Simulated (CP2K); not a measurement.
**GePH3F (SMILES [F][GeH2][PH]): AM1**

What is the energy change on altering one bond length of GePH3F at AM1? 

The results are computed with CP2K 2026.2.

3 further runs of the same task are left out: 1 that didn't finish, 2 set aside as unsound or not needed.

### Step 1. The structure to begin with

GePH3F has 6 atoms, charge 0, and is taken as a doublet. As SMILES, `[F][GeH2][PH]`. Geometry: a GFN2-xTB relaxation, a rough one for these elements and not checked as a minimum. This is one conformer, not always the lowest.

Bond lengths: F1–Ge2 1.759 Å, Ge2–P3 2.284 Å, Ge2–H4 1.518 Å, Ge2–H5 1.518 Å, P3–H6 1.396 Å. Angles: F1–Ge2–P3 106.6°, F1–Ge2–H4 99.7°, F1–Ge2–H5 99.7°, P3–Ge2–H4 119.4°, P3–Ge2–H5 119.5°, Ge2–P3–H6 91.0°, H4–Ge2–H5 108.0°.

### Step 2. Energy and gradient at AM1

Contents of qs.inp:

```
&GLOBAL
   PROJECT_NAME qs
   RUN_TYPE ENERGY_FORCE
   PRINT_LEVEL MEDIUM
&END GLOBAL

&FORCE_EVAL
   METHOD QS
   &DFT
      CHARGE 0
      MULTIPLICITY 2
      LSD T
      &QS
         METHOD AM1
         EPS_DEFAULT 1.0E-10
         &SE
            &COULOMB
               CUTOFF [angstrom] 50
               RC_RANGE [angstrom] 0
            &END COULOMB
            &EXCHANGE
               CUTOFF [angstrom] 50
               RC_RANGE [angstrom] 0
            &END EXCHANGE
         &END SE
      &END QS
      &POISSON
         PERIODIC NONE
         POISSON_SOLVER ANALYTIC
      &END POISSON
      &SCF
         SCF_GUESS ATOMIC
         EPS_SCF 1.0E-07
         MAX_SCF 100
         ADDED_MOS 8
         &DIAGONALIZATION
            ALGORITHM STANDARD
         &END DIAGONALIZATION
         &MIXING
            METHOD DIRECT_P_MIXING
            ALPHA 0.4
         &END MIXING
      &END SCF
      &PRINT
         &MOMENTS
            PERIODIC F
            REFERENCE COM
            MAX_MOMENT 1
         &END MOMENTS
         &MO ON
            ENERGIES T
            OCCUPATION_NUMBERS T
            NDIGITS 6
            &EACH
               QS_SCF 0
            &END EACH
            ADD_LAST NUMERIC
         &END MO
         &HIRSHFELD OFF
         &END HIRSHFELD
      &END PRINT
   &END DFT
   &SUBSYS
      &CELL
         ABC [angstrom] 16 14.4 15
         PERIODIC NONE
      &END CELL
      &COORD
         F     -1.973760     0.463190     0.074920
         Ge    -0.310710     0.047790    -0.319560
         P      0.826510    -0.039430     1.659720
         H     -0.545020    -1.231340    -1.101890
         H      0.000010     1.154280    -1.310490
         H      2.002970    -0.394490     0.997300
      &END COORD
      &TOPOLOGY
         &CENTER_COORDINATES
         &END CENTER_COORDINATES
      &END TOPOLOGY
   &END SUBSYS
   &PRINT
      &FORCES ON
      &END FORCES
   &END PRINT
&END FORCE_EVAL
```

The run is started by

```bash
$ OMP_NUM_THREADS=1 cp2k.psmp qs.inp > qs.out
```

Standard output:

```text
CP2K| version string:                                       CP2K version 2026.2
[...]
 GLOBAL| Method name                                                        CP2K
[...]
 GLOBAL| Run type                                                   ENERGY_FORCE
[...]
 *** WARNING in qs_environment.F:2191 :: More ADDED_MOs requested for beta ***
 *** spin than available.                                                  ***
 *** WARNING in qs_environment.F:2210 :: More added MOs requested than     ***
 *** available. The full set of unoccupied MOs will be used. Use           ***
 *** 'ADDED_MOS -1' to always use all available MOs and to get rid of this ***
[...]
                             - Atoms:                                          6
[...]
                             - Spherical basis functions:                     15
[...]
 Number of electrons:                                                         10
[...]
     1 P_Mix/Diag. 0.40E+00    0.0     0.56383552       -24.3541478984 -2.44E+01
[...]
    27 DIIS/Diag.  0.44E-07    0.0     0.00000006       -27.0090466777 -4.97E-14
  *** SCF run converged in    27 steps ***
  Core-core repulsion energy [eV]:                            730.39112042581280
  Core Hamiltonian energy [eV]:                             -1197.25844219931673
  Two-electron integral energy [eV]:                         -536.17242994646892
  Electronic energy [eV]:                                   -1465.34465717255125
  Total energy [eV]:                                         -734.95353674673845
  Atomic reference energy [eV]:                               734.38050962405964
  Heat of formation [kcal/mol]:                               -13.21432041847707
[...]
 SE_DIPOLE| Moment [Debye]         -2.46745533       0.86288563       3.03148519
 SE_DIPOLE| Derivative [a.u.]       0.00000000       0.00000000       0.00000000
 ENERGY| Total FORCE_EVAL ( QS ) energy [hartree]            -27.009046677707271
 FORCES| Atomic forces [hartree/bohr]
 FORCES|   Atom     x               y               z               |f|
 FORCES|      1  9.26593770E-03 -3.16399884E-03 -1.14968123E-02   1.51011649E-02
 FORCES|      2 -4.04528798E-02  1.02153399E-02  1.01967663E-02   4.29507008E-02
 FORCES|      3  2.90558869E-02 -7.28295095E-03 -3.49917260E-03   3.01584175E-02
 FORCES|      4  3.59394599E-03 -1.08971425E-02 -1.88219945E-03   1.16278475E-02
 FORCES|      5  7.91867134E-03  7.81461088E-03 -3.55080793E-03   1.16782591E-02
 FORCES|      6 -9.38156216E-03  3.31414153E-03  1.02322259E-02   1.42721999E-02
 FORCES| Sum     8.88178420E-16  8.32667268E-17  1.59594560E-16
 FORCES| Total atomic force                                       9.06236546E-16
[...]
```

It took 1.1 s on 1 thread of Intel Xeon Platinum 8375C at 2.90GHz (Ice Lake), shared host; peak memory 0.19 GiB.

### Step 3. The distorted shape

Contents of gas.inp:

```
&GLOBAL
  PROJECT_NAME gas
  RUN_TYPE ENERGY_FORCE
  PRINT_LEVEL MEDIUM
&END GLOBAL

&FORCE_EVAL
  METHOD QUICKSTEP
  &DFT
    MULTIPLICITY 2
    SPIN_POLARIZED T
    &QS
      METHOD AM1
      EPS_DEFAULT 1.0E-10
      &SE
        &COULOMB
          CUTOFF [angstrom] 50
          RC_RANGE [angstrom] 0
        &END COULOMB
        &EXCHANGE
          CUTOFF [angstrom] 50
          RC_RANGE [angstrom] 0
        &END EXCHANGE
      &END SE
    &END QS
    &POISSON
      PERIODIC NONE
      POISSON_SOLVER ANALYTIC
    &END POISSON
    &SCF
      SCF_GUESS ATOMIC
      EPS_SCF 1.0E-07
      MAX_SCF 100
      ADDED_MOS 8
      &DIAGONALIZATION
        ALGORITHM STANDARD
      &END DIAGONALIZATION
      &MIXING
        METHOD DIRECT_P_MIXING
        ALPHA 0.4
      &END MIXING
    &END SCF
    &PRINT
      &MOMENTS
        PERIODIC F
        REFERENCE COM
        MAX_MOMENT 1
      &END MOMENTS
      &MO ON
        ENERGIES T
        OCCUPATION_NUMBERS T
        NDIGITS 6
        &EACH
          QS_SCF 0
        &END EACH
        ADD_LAST NUMERIC
      &END MO
      &HIRSHFELD OFF
      &END HIRSHFELD
    &END PRINT
  &END DFT
  &SUBSYS
    &CELL
      ABC 15.9 14.4 14.8
      PERIODIC NONE
    &END CELL
    &COORD
      F     -1.860014     0.454466     0.272890
      Ge    -0.196964     0.039066    -0.121590
      P      0.826510    -0.039430     1.659720
      H     -0.431274    -1.240064    -0.903920
      H      0.113756     1.145556    -1.112520
      H      2.002970    -0.394490     0.997300
    &END COORD
    &TOPOLOGY
      &CENTER_COORDINATES
      &END CENTER_COORDINATES
    &END TOPOLOGY
  &END SUBSYS
  &PRINT
    &FORCES ON
    &END FORCES
  &END PRINT
&END FORCE_EVAL
```

The run is started by

```bash
$ OMP_NUM_THREADS=1 cp2k.psmp -i gas.inp -o gas.out
```

Standard output:

```text
CP2K| version string:                                       CP2K version 2026.2
[...]
 GLOBAL| Method name                                                        CP2K
[...]
 GLOBAL| Run type                                                   ENERGY_FORCE
[...]
 *** WARNING in qs_environment.F:2191 :: More ADDED_MOs requested for beta ***
 *** spin than available.                                                  ***
 *** WARNING in qs_environment.F:2210 :: More added MOs requested than     ***
 *** available. The full set of unoccupied MOs will be used. Use           ***
 *** 'ADDED_MOS -1' to always use all available MOs and to get rid of this ***
[...]
                             - Atoms:                                          6
[...]
                             - Spherical basis functions:                     15
[...]
 Number of electrons:                                                         10
[...]
     1 P_Mix/Diag. 0.40E+00    0.0     0.53295121       -24.3083049900 -2.43E+01
[...]
    32 DIIS/Diag.  0.70E-07    0.0     0.00000009       -26.9909446402 -5.33E-14
  *** SCF run converged in    32 steps ***
  Core-core repulsion energy [eV]:                            753.60529702519091
  Core Hamiltonian energy [eV]:                             -1198.50494327913157
  Two-electron integral energy [eV]:                         -579.12261800216402
  Electronic energy [eV]:                                   -1488.06625228021358
  Total energy [eV]:                                         -734.46095525502267
  Atomic reference energy [eV]:                               734.38050962405964
  Heat of formation [kcal/mol]:                                -1.85512046766940
[...]
 SE_DIPOLE| Moment [Debye]         -2.49492609       0.88141800       3.16747373
 SE_DIPOLE| Derivative [a.u.]       0.00000000       0.00000000       0.00000000
 ENERGY| Total FORCE_EVAL ( QS ) energy [hartree]            -26.990944640180892
 FORCES| Atomic forces [hartree/bohr]
 FORCES|   Atom     x               y               z               |f|
 FORCES|      1  1.44465786E-02 -4.00611032E-03 -7.61251591E-03   1.68137727E-02
 FORCES|      2 -7.13421613E-02  1.29034555E-02 -4.01110961E-02   8.28559182E-02
 FORCES|      3  5.14623234E-02 -8.46442750E-03  4.16098674E-02   6.67188004E-02
 FORCES|      4  3.78656193E-03 -1.12792447E-02 -1.57640653E-03   1.20018528E-02
 FORCES|      5  8.27746487E-03  8.12587920E-03 -3.30910641E-03   1.20621939E-02
 FORCES|      6 -6.63076746E-03  2.72044783E-03  1.09992575E-02   1.31282740E-02
 FORCES| Sum     8.04911693E-16 -8.32667268E-17 -3.05311332E-16
 FORCES| Total atomic force                                       8.64887964E-16
[...]
```

It took 1.2 s on 1 thread of Intel Xeon Platinum 8375C at 2.90GHz (Ice Lake), shared host; peak memory 0.19 GiB.

### Step 4. Summary of results

At AM1:

| quantity | value |
| --- | --- |
| first shape: total energy | -27.00905 Eh |
| first shape: dipole moment | 4.00 D |
| first shape: HOMO energy (highest over α and β) | -10.26 eV |
| first shape: LUMO energy (lowest over α and β) | -2.45 eV |
| first shape: heat of formation at this unrelaxed shape | -13.2 kcal/mol |
| first shape: largest force on an atom | 2.209 eV/Å |
| distorted shape: total energy | -26.99094 Eh |
| distorted shape: dipole moment | 4.13 D |
| distorted shape: HOMO energy (highest over α and β) | -10.42 eV |
| distorted shape: LUMO energy (lowest over α and β) | -2.72 eV |
| distorted shape: heat of formation at this unrelaxed shape | -1.9 kcal/mol |
| distorted shape: largest force on an atom | 4.261 eV/Å |
| energy change with the Ge2–P3 bond shortened from 2.284 to 2.056 Å | 0.493 eV |

**Reading.** With the Ge2–P3 bond shortened from 2.284 to 2.056 Å the energy rises by 0.49 eV (47.5 kJ/mol). The first shape isn't relaxed at this level, so the change isn't measured from a minimum. The largest force (first shape) is 2.21 eV/Å: the shape isn't a stationary point for this species at this level.
